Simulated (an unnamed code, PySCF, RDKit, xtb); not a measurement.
# CHAgOS: a search for the lowest isomer, part 2 of 2

Only the formula CHAgOS is given. Aim: find the structure of lowest free energy at 298.15 K, then its properties.

xtb, the unnamed code and PySCF; isolated molecules. The steps go on from the part before.

## (12) Density, orbitals and dipole (PBE0/def2-TZVPD)

File input.yaml:

```yaml
crystal:
  periodic: [false, false, false]
  atoms:
    - {symbol: C, position_ang: [1.621201, 0.642168, -1.404722]}
    - {symbol: Ag, position_ang: [0.002452, 0.143083, -0.294639]}
    - {symbol: O, position_ang: [2.523612, 0.929317, -2.016513]}
    - {symbol: S, position_ang: [-1.849426, -0.482115, 0.932878]}
    - {symbol: H, position_ang: [-1.804628, 0.601428, 1.741235]}
basis:
  gaussian:
    orbitals: def2-TZVPD
hamiltonian:
  xc: pbe0
output:
  forces: true
  orbitals: {seedname: orbitals}
```

The run is started by

```console
dft run input.yaml --threads 1 --pin off --max-ram 2610MiB --events-out events.jsonl --progress --plain --runs-dir runs
```

Standard output, cut to the lines that bear on the results:

```text
Warning: RAYON_NUM_THREADS=1 ignored (pool sized by the plan → 1); use --threads N
Functional definition: PBE0
  name "PBE0"
[...]
1110 factors; their error is unknown
[...]
mean field -17930.59435431 eV, -658.9371887277 hartree, gradient 2.7e-5 eV, S^2 0.000000; 0 other end points of the search recorded, 0 dependent functions left out
[...]
reference -17930.59440060 eV, -658.9371904287 hartree; 25, 25 occupied and 147, 147 virtual orbitals, 1110 factors
Total energy: -17930.59440060 eV, -658.9371904287 hartree
Atom 0 at     1.621201     0.642168    -1.404722 Å, force     0.421400     0.140204    -0.280874 eV/Å
Atom 1 at     0.002452     0.143083    -0.294639 Å, force     0.015949    -0.009167    -0.021954 eV/Å
Atom 2 at     2.523612     0.929317    -2.016513 Å, force    -0.532283    -0.170263     0.360144 eV/Å
Atom 3 at    -1.849426    -0.482115     0.932878 Å, force     0.108670     0.206051     0.060797 eV/Å
Atom 4 at    -1.804628     0.601428     1.741235 Å, force    -0.013735    -0.166825    -0.118114 eV/Å
Dipole moment:     0.838479     0.365636    -0.491017 e Å
```

Run time: 8.7 s. Hardware: 1 thread of Arm Neoverse V1, shared host.

## (13) Frequencies after a tight-binding relaxation (GFN2-xTB)

File start.xyz:

```xyz
5
c052
C      1.621201     0.642168    -1.404722
Ag     0.002452     0.143083    -0.294639
O      2.523612     0.929317    -2.016513
S     -1.849426    -0.482115     0.932878
H     -1.804628     0.601428     1.741235
```

The run is started by

```console
xtb start.xyz --gfn 2 --ohess tight
```

Standard output, cut to the lines that bear on the results:

```text
* xtb version 6.7.1
[...]
          :  # basis functions                  29          :
[...]
          :  # electrons                        28          :
[...]
          :  Hamiltonian                  GFN2-xTB          :
[...]
          :  net charge                          0          :
          :  unpaired electrons                  0          :
[...]
   *** convergence criteria satisfied after 14 iterations ***
[...]
   *** GEOMETRY OPTIMIZATION CONVERGED AFTER 28 ITERATIONS ***
[...]
   *** convergence criteria satisfied after 3 iterations ***
[...]
         ::                     SUMMARY                     ::
         :::::::::::::::::::::::::::::::::::::::::::::::::::::
         :: total energy             -13.820497425211 Eh    ::
         :: gradient norm              0.000129791944 Eh/a0 ::
         :: HOMO-LUMO gap              1.608314593545 eV    ::
         ::.................................................::
         :: SCC energy               -13.909422804594 Eh    ::
         :: -> isotropic ES            0.020072669386 Eh    ::
         :: -> anisotropic ES          0.001152262199 Eh    ::
         :: -> anisotropic XC          0.000787493656 Eh    ::
         :: -> dispersion             -0.002930415798 Eh    ::
         :: repulsion energy           0.088925379384 Eh    ::
         :: add. restraining           0.000000000000 Eh    ::
         :: total charge              -0.000000000000 e     ::
         :::::::::::::::::::::::::::::::::::::::::::::::::::::
[...]
        14        2.0000           -0.3785879             -10.3019 (HOMO)
        15                         -0.3194828              -8.6936 (LUMO)
[...]
     #   Z          covCN         q      C6AA      α(0)
     1   6          1.738     0.131    28.076     8.572
     2  47          1.760     0.164   253.948    32.955
     3   8          0.859    -0.060    15.934     5.352
     4  16          1.797    -0.417   159.504    21.257
     5   1          0.923     0.181     1.200     1.713
[...]
          | TOTAL ENERGY              -13.820497425217 Eh   |
          | TOTAL ENTHALPY            -13.798992782439 Eh   |
          | TOTAL FREE ENERGY         -13.838235700551 Eh   |
          | GRADIENT NORM               0.000129370909 Eh/α |
[...]
```

## (14) Electronic excitations (TD-CAM-B3LYP/def2-SVPD)

An in-house driver calls PySCF's response routines at TD-CAM-B3LYP/def2-SVPD; it has no typed input.

Standard output:

```text
coarse grid: 27360 points
cycle   1  E = -657.8924099132  dE = -1.140e+01  |g| = 1.840e+00  |ddm| = 2.666e+01
cycle   2  E = -634.3864449751  dE =  2.351e+01  |g| = 6.820e+00  |ddm| = 3.974e+02
cycle   3  E = -658.6824269856  dE = -2.430e+01  |g| = 7.531e-01  |ddm| = 4.090e+02
cycle   4  E = -658.7463447335  dE = -6.392e-02  |g| = 7.344e-01  |ddm| = 5.705e+00
cycle   5  E = -658.8395520177  dE = -9.321e-02  |g| = 9.428e-02  |ddm| = 1.573e+00
cycle   6  E = -658.8414695925  dE = -1.918e-03  |g| = 3.800e-02  |ddm| = 2.350e-01
cycle   7  E = -658.8418281039  dE = -3.585e-04  |g| = 5.050e-03  |ddm| = 1.202e-01
cycle   8  E = -658.8418357746  dE = -7.671e-06  |g| = 1.779e-03  |ddm| = 1.797e-02
final grid: 53976 points
cycle   9  E = -658.8419007746  dE = -9.038e-07  |g| = 1.524e-03  |ddm| = 6.718e-03
cycle  10  E = -658.8419008272  dE = -5.260e-08  |g| = 1.630e-03  |ddm| = 6.316e-03
cycle  11  E = -658.8419014554  dE = -6.282e-07  |g| = 3.195e-04  |ddm| = 3.630e-03
cycle  12  E = -658.8419014772  dE = -2.178e-08  |g| = 8.255e-05  |ddm| = 3.910e-04
cycle  13  E = -658.8419014818  dE = -4.624e-09  |g| = 4.394e-05  |ddm| = 5.151e-04
cycle  14  E = -658.8419014824  dE = -6.233e-10  |g| = 1.323e-05  |ddm| = 2.501e-04
converged SCF energy = -658.8419014824

Static polarisability (au): isotropic 68.954, principal 50.473 52.293 104.096

Singlet excitations
state   eV       nm        f      main configurations
  1   3.4440    360.0   0.00011   H->L 0.97
  2   3.8392    322.9   0.09668   H->L+1 0.96
  3   4.2661    290.6   0.02905   H-1->L 0.94
  4   4.2940    288.7   0.01742   H-1->L+1 0.94
  5   4.9747    249.2   0.06804   H->L+2 0.91
  6   6.0122    206.2   0.01237   H-2->L 0.55, H-1->L+2 0.20, H-3->L 0.11
  7   6.0519    204.9   0.00440   H-2->L+1 0.73, H-7->L+1 0.08
  8   6.0655    204.4   0.00152   H->L+4 0.60, H->L+8 0.13, H->L+6 0.11

Triplet excitations (Tamm-Dancoff, eV): 3.3762 3.4041 4.0276
```

The roots found:

| excited state | energy (eV) | strength |
| --- | --- | --- |
| 1 | 3.444 | 0.0001 |
| 2 | 3.839 | 0.0967 |
| 3 | 4.266 | 0.0290 |
| 4 | 4.294 | 0.0174 |
| 5 | 4.975 | 0.0680 |
| 6 | 6.012 | 0.0124 |
| 7 | 6.052 | 0.0044 |
| 8 | 6.066 | 0.0015 |

## (15) The cation at the same geometry (PBE0/def2-TZVPD)

input.yaml, as its differences from that of step 12:

```diff
@@ -9,8 +9,5 @@
 basis:
-  gaussian:
-    orbitals: def2-TZVPD
-hamiltonian:
-  xc: pbe0
-output:
-  forces: true
-  orbitals: {seedname: orbitals}
+  gaussian: {orbitals: def2-TZVPD}
+total_charge: 1
+magnetization: {spin_polarized: true, initial_magnetization: 1}
+hamiltonian: {xc: pbe0}
```

The run is started by

```console
dft run input.yaml --threads 1 --pin off --max-ram 2610MiB --events-out events.jsonl --progress --plain --runs-dir runs
```

Standard output:

```text
Warning: RAYON_NUM_THREADS=1 ignored (pool sized by the plan → 1); use --threads N
Functional definition: PBE0
  name "PBE0"
  parameter a = 0.25
  parameter kappa = 0.804
  parameter beta = 0.06672455060314922
  exchange = (1 - a)*pbe_x(kappa = kappa, mu = beta*pi^2/3) + a*exact_x
  correlation = pbe_c(beta = beta)
1110 factors; their error is unknown
mean field evaluation 1: about -17914.3118 eV, gradient 5.1e1 eV
mean field evaluation 2: about -17882.0168 eV, gradient 1.1e2 eV
mean field evaluation 4: about -17921.9200 eV, gradient 8.3e0 eV
mean field evaluation 8: about -17922.1503 eV, gradient 1.5e-1 eV
mean field evaluation 16: about -17922.2139 eV, gradient 8.9e-4 eV
mean field -17922.21394488 eV, -658.6292143613 hartree, gradient 3.6e-5 eV, S^2 0.755811; 2 other end points of the search recorded, 0 dependent functions left out
reference -17922.21398222 eV, -658.6292157335 hartree; 25, 24 occupied and 147, 148 virtual orbitals, 1110 factors
Total energy: -17922.21398222 eV, -658.6292157335 hartree
```

It took 15 s on 1 thread of Arm Neoverse V1, shared host.

Difference from the parent: 8.38 eV.

## (16) The anion at the same geometry (PBE0/def2-TZVPD)

input.yaml, as its differences from that of step 15:

```diff
@@ -9,5 +9,11 @@
 basis:
-  gaussian: {orbitals: def2-TZVPD}
-total_charge: 1
-magnetization: {spin_polarized: true, initial_magnetization: 1}
-hamiltonian: {xc: pbe0}
+  gaussian:
+    orbitals: def2-TZVPD
+total_charge: -1
+magnetization:
+  spin_polarized: true
+  initial_magnetization: 1
+hamiltonian:
+  xc: pbe0
+scf:
+  lower_state_search: "off"
```

The run is started by

```console
dft run input.yaml --threads 1 --pin off --max-ram 2610MiB --events-out events.jsonl --progress --plain --runs-dir runs
```

Standard output, cut to the lines that bear on the results:

```text
Warning: RAYON_NUM_THREADS=1 ignored (pool sized by the plan → 1); use --threads N
Functional definition: PBE0
  name "PBE0"
[...]
1110 factors; their error is unknown
[...]
mean field -17931.14176022 eV, -658.9573055237 hartree, gradient 5.3e-6 eV, S^2 0.753196; 0 other end points of the search recorded, 0 dependent functions left out
reference -17931.14180340 eV, -658.9573071104 hartree; 26, 25 occupied and 146, 147 virtual orbitals, 1110 factors
Total energy: -17931.14180340 eV, -658.9573071104 hartree
Checks for a lower state left out: stability, starts, cluster_reference, orbital_swaps, neighbouring_geometries, increment
```

It took 13 s on 1 thread of Arm Neoverse V1, shared host.

Parent less the species with the added electron: 0.55 eV.

## (17) The triplet at the same geometry (PBE0/def2-TZVPD)

File input.yaml:

```yaml
crystal:
  periodic: [false, false, false]
  atoms:
    - symbol: C
      position_ang: [1.621201, 0.642168, -1.404722]
    - symbol: Ag
      position_ang: [0.002452, 0.143083, -0.294639]
    - symbol: O
      position_ang: [2.523612, 0.929317, -2.016513]
    - symbol: S
      position_ang: [-1.849426, -0.482115, 0.932878]
    - symbol: H
      position_ang: [-1.804628, 0.601428, 1.741235]
basis:
  gaussian: {orbitals: def2-TZVPD}
magnetization: {spin_polarized: true, initial_magnetization: 2}
hamiltonian: {xc: {name: PBE0}}
```

The run is started by

```console
dft run input.yaml --threads 1 --pin off --max-ram 2610MiB --events-out events.jsonl --progress --plain --runs-dir runs
```

Standard output:

```text
Warning: RAYON_NUM_THREADS=1 ignored (pool sized by the plan → 1); use --threads N
Functional definition: PBE0
  name "PBE0"
  parameter a = 0.25
  parameter kappa = 0.804
  parameter beta = 0.06672455060314922
  exchange = (1 - a)*pbe_x(kappa = kappa, mu = beta*pi^2/3) + a*exact_x
  correlation = pbe_c(beta = beta)
1110 factors; their error is unknown
mean field evaluation 1: about -17921.7905 eV, gradient 3.5e1 eV
mean field evaluation 2: about -17874.4017 eV, gradient 8.7e1 eV
mean field evaluation 4: about -17926.7282 eV, gradient 7.2e0 eV
mean field evaluation 8: about -17927.0142 eV, gradient 3.6e-1 eV
mean field evaluation 16: about -17927.0786 eV, gradient 2.0e-3 eV
mean field evaluation 32: about -17927.0786 eV, gradient 2.4e-5 eV
mean field -17927.07861398 eV, -658.8079876533 hartree, gradient 6.4e-6 eV, S^2 2.007423; 7 other end points of the search recorded, 0 dependent functions left out
reference -17927.07865869 eV, -658.8079892964 hartree; 26, 24 occupied and 146, 148 virtual orbitals, 1110 factors
Total energy: -17927.07865869 eV, -658.8079892964 hartree
```

Wall time 49 s (1 thread of Arm Neoverse V1, shared host); peak memory 0.65 GiB.

It lies 3.52 eV above the singlet.

## (18) Stability of the closed-shell solution (PBE0/def2-SVP)

File job.py:

```python
# O=[C+][Ag-][SH]
from pyscf import gto, dft

system = gto.Mole()
system.atom = '''
C        1.621201       0.642168      -1.404722
Ag       0.002452       0.143083      -0.294639
O        2.523612       0.929317      -2.016513
S       -1.849426      -0.482115       0.932878
H       -1.804628       0.601428       1.741235
'''
system.ecp = {'Ag': 'def2-svp'}
system.max_memory = 1860
system.spin = 0
system.basis = 'def2-svp'
system.verbose = 3
system.build()

calc0 = dft.RKS(system, xc='pbe0')
calc0 = calc0.density_fit(auxbasis='def2-universal-jkfit')
calc0.grids.level = 3
calc0.max_cycle = 100
calc0.kernel()
if not calc0.converged:
    calc0 = calc0.newton().run(calc0.mo_coeff, calc0.mo_occ)

energy = calc0.e_tot
print('Final energy', energy)
mo_i, mo_e, stable_i, stable_e = calc0.stability(internal=True, external=True, return_status=True)
print('stable: internal', stable_i, 'external', stable_e)
```

The run is started by

```console
OMP_NUM_THREADS=1 python job.py
```

Standard output:

```text
converged SCF energy = -658.626355606855
Final energy -658.6263556068548
<class 'pyscf.df.df_jk.DFRKS'> wavefunction is stable in the internal stability analysis
<class 'pyscf.df.df_jk.DFRKS'> wavefunction is stable in the real -> complex stability analysis
<class 'pyscf.df.df_jk.DFRKS'> wavefunction is stable in the RHF/RKS -> UHF/UKS stability analysis
stable: internal True external True
```

## (19) What came out

The summary covers parts 1 to 2.

| quantity | value |
| --- | --- |
| lowest structure found | [O][C][Ag][SH] ‡, singlet |
| next finalist | O=C[S][Ag], singlet, 19.0 kcal/mol higher in G |
| share at equilibrium, among the finalists | 100.0 % |
| funnel | 41 starts, 23 minima at GFN2-xTB, 7 screening runs, 3 relaxed, 2 ranked |
| harmonic wavenumbers, lowest and highest (PBE0-D3(BJ)/def2-SVP) | 61 and 2703 cm⁻¹ |
| rotational constants, same geometry | 9.49, 0.04379, 0.04359 cm⁻¹ |
| dipole moment (PBE0/def2-TZVPD) | 4.99 D |
| HOMO energy (PBE0/def2-TZVPD) | -6.32 eV |
| LUMO energy (PBE0/def2-TZVPD) | -2.54 eV |
| HOMO–LUMO gap (PBE0/def2-TZVPD) | 3.78 eV |
| lowest excitation (TD-CAM-B3LYP/def2-SVPD) | 3.44 eV (f = 0.000) |
| strongest of the states computed, same level | 3.84 eV (f = 0.097) |
| lowest triplet excitation, same level, Tamm-Dancoff | 3.38 eV |
| vertical ionisation energy | 8.38 eV |
| vertical electron affinity | 0.55 eV |
| vertical triplet less singlet | +3.52 eV |

What this shows: The lowest structure found is `[O][C][Ag][SH]` ‡. The margin of 19.0 kcal/mol over the next finalist is beyond the usual error of the last level; it says nothing of structures that weren't ranked. HF/STO-3G, r2SCAN-D4/def2-SVP, PBE0-D3(BJ)/def2-SVP, HF/def2-TZVP and MP2/def2-TZVP already put its bonding pattern lowest among the structures in one piece; GFN2-xTB favours the singlet [O][C]1[S][AgH]1 ‡ (c338a, not a finalist). Spin-orbit coupling, which matters for elements this heavy, is left out. The search is not exhaustive (a finite list of starts, one conformer a finalist), so a lower isomer can't be ruled out.

‡ marks the bonded skeleton alone, with all bonds drawn single: no Lewis structure was assigned that passes a check against the bond lengths.
